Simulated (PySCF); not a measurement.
**UTPSSh/ma-def2-SVP run of CH4GaSe (SMILES [CH3][Ga][SeH])**

What is the vertical ionisation energy of CH4GaSe at UTPSSh/ma-def2-SVP? The job is set up through a Python script.

The results are computed with PySCF 2.14.0.

## Step 1: The molecule

CH4GaSe: 7 atoms, total charge 0, spin state doublet. SMILES: `[CH3][Ga][SeH]`. The shape is that of a PBE0-D4/def2-TZVP optimisation. This is one conformer, not always the lowest.

Bond lengths: C1–Ga2 1.995 Å, Ga2–Se3 2.367 Å, C1–H4 1.093 Å, C1–H5 1.093 Å, C1–H6 1.089 Å, Se3–H7 1.468 Å. Angles: C1–Ga2–Se3 115.7°, Ga2–C1–H4 108.5°, Ga2–C1–H5 108.5°, Ga2–C1–H6 111.8°, Ga2–Se3–H7 93.4°, H4–C1–H5 108.9°, H4–C1–H6 109.6°, H5–C1–H6 109.6°.

## Step 2: A single-point energy at UTPSSh/ma-def2-SVP

The input, input.py:

```python
from pyscf import gto, dft

system = gto.Mole()
system.atom = [
    ('C', (-1.030500, 0.699400, -0.379900)),
    ('Ga', (-0.092300, -0.801800, 0.540800)),
    ('Se', (2.267300, -0.809900, 0.350500)),
    ('H', (-0.666500, 1.642000, 0.036200)),
    ('H', (-0.781900, 0.662500, -1.443400)),
    ('H', (-2.110600, 0.638700, -0.255400)),
    ('H', (2.414600, -2.030900, 1.151200)),
]
system.basis = 'ma-def2-svp'
system.spin = 1
system.max_memory = 1860
system.verbose = 3
system.build()

mf = dft.UKS(system)
mf.xc = 'tpssh'
mf.conv_tol = 1e-10
mf.grids.level = 4
mf.kernel()
if not mf.converged:
    mf = mf.newton().run(mf.mo_coeff, mf.mo_occ)

energy = mf.e_tot
print(f'total energy: {energy:.8f} hartree')
```

Run with:

```console
$ OMP_NUM_THREADS=1 python input.py
```

Standard output:

```text
WARN: HOMO -0.170056250999393 >= LUMO -0.170056250999397

converged SCF energy = -4366.2775814596  <S^2> = 0.75312173  2S+1 = 2.0031193
total energy: -4366.27758146 hartree
```

Wall time 60 s (1 thread of Arm Neoverse V2, shared host); peak memory 0.55 GiB.

## Step 3: The singlet cation, same level

The input, calc.py:

```python
from pyscf import gto, dft

system = gto.Mole()
system.atom = '''
C   -1.030500   0.699400  -0.379900
Ga  -0.092300  -0.801800   0.540800
Se   2.267300  -0.809900   0.350500
H   -0.666500   1.642000   0.036200
H   -0.781900   0.662500  -1.443400
H   -2.110600   0.638700  -0.255400
H    2.414600  -2.030900   1.151200
'''
system.verbose = 3
system.basis = 'ma-def2-svp'
system.spin = 0
system.max_memory = 1860
system.charge = 1
system.build()

mf = dft.RKS(system, xc='tpssh')
mf.grids.level = 4
mf.conv_tol = 1e-10
mf.kernel()
if not mf.converged:
    mf = mf.newton().run(mf.mo_coeff, mf.mo_occ)

e_final = mf.e_tot
print(f'total energy: {e_final:.8f} hartree')
```

Run with:

```console
$ OMP_NUM_THREADS=1 python calc.py
```

Standard output:

```text
converged SCF energy = -4365.99956216356
total energy: -4365.99956216 hartree
```

Wall time 29 s (1 thread of Arm Neoverse V2, shared host); peak memory 0.52 GiB.

## Step 4: What came out

Level: UTPSSh/ma-def2-SVP.

| quantity | value |
| --- | --- |
| doublet CH4GaSe: total energy | -4366.27758 Eh |
| doublet CH4GaSe: dipole moment | 1.57 D |
| doublet CH4GaSe: HOMO energy (highest over α and β) | -5.14 eV |
| doublet CH4GaSe: LUMO energy (lowest over α and β) | -3.19 eV |
| doublet CH4GaSe: ⟨S²⟩ | 0.753 |
| singlet cation: total energy | -4365.99956 Eh |
| singlet cation: HOMO energy | -11.90 eV |
| singlet cation: LUMO energy | -9.87 eV |
| singlet cation: HOMO–LUMO gap | 2.03 eV |
| vertical ionisation energy (to the singlet cation) | 7.565 eV |

**Reading.** The vertical ionisation energy comes to 7.57 eV (730 kJ/mol). Only the singlet of the ionised species was computed; a triplet could lie lower. Mulliken charges (doublet CH4GaSe) run from -0.92 on C1 to +0.44 on Ga2. Mulliken charges (singlet cation) run from -0.84 on C1 to +0.82 on Ga2.
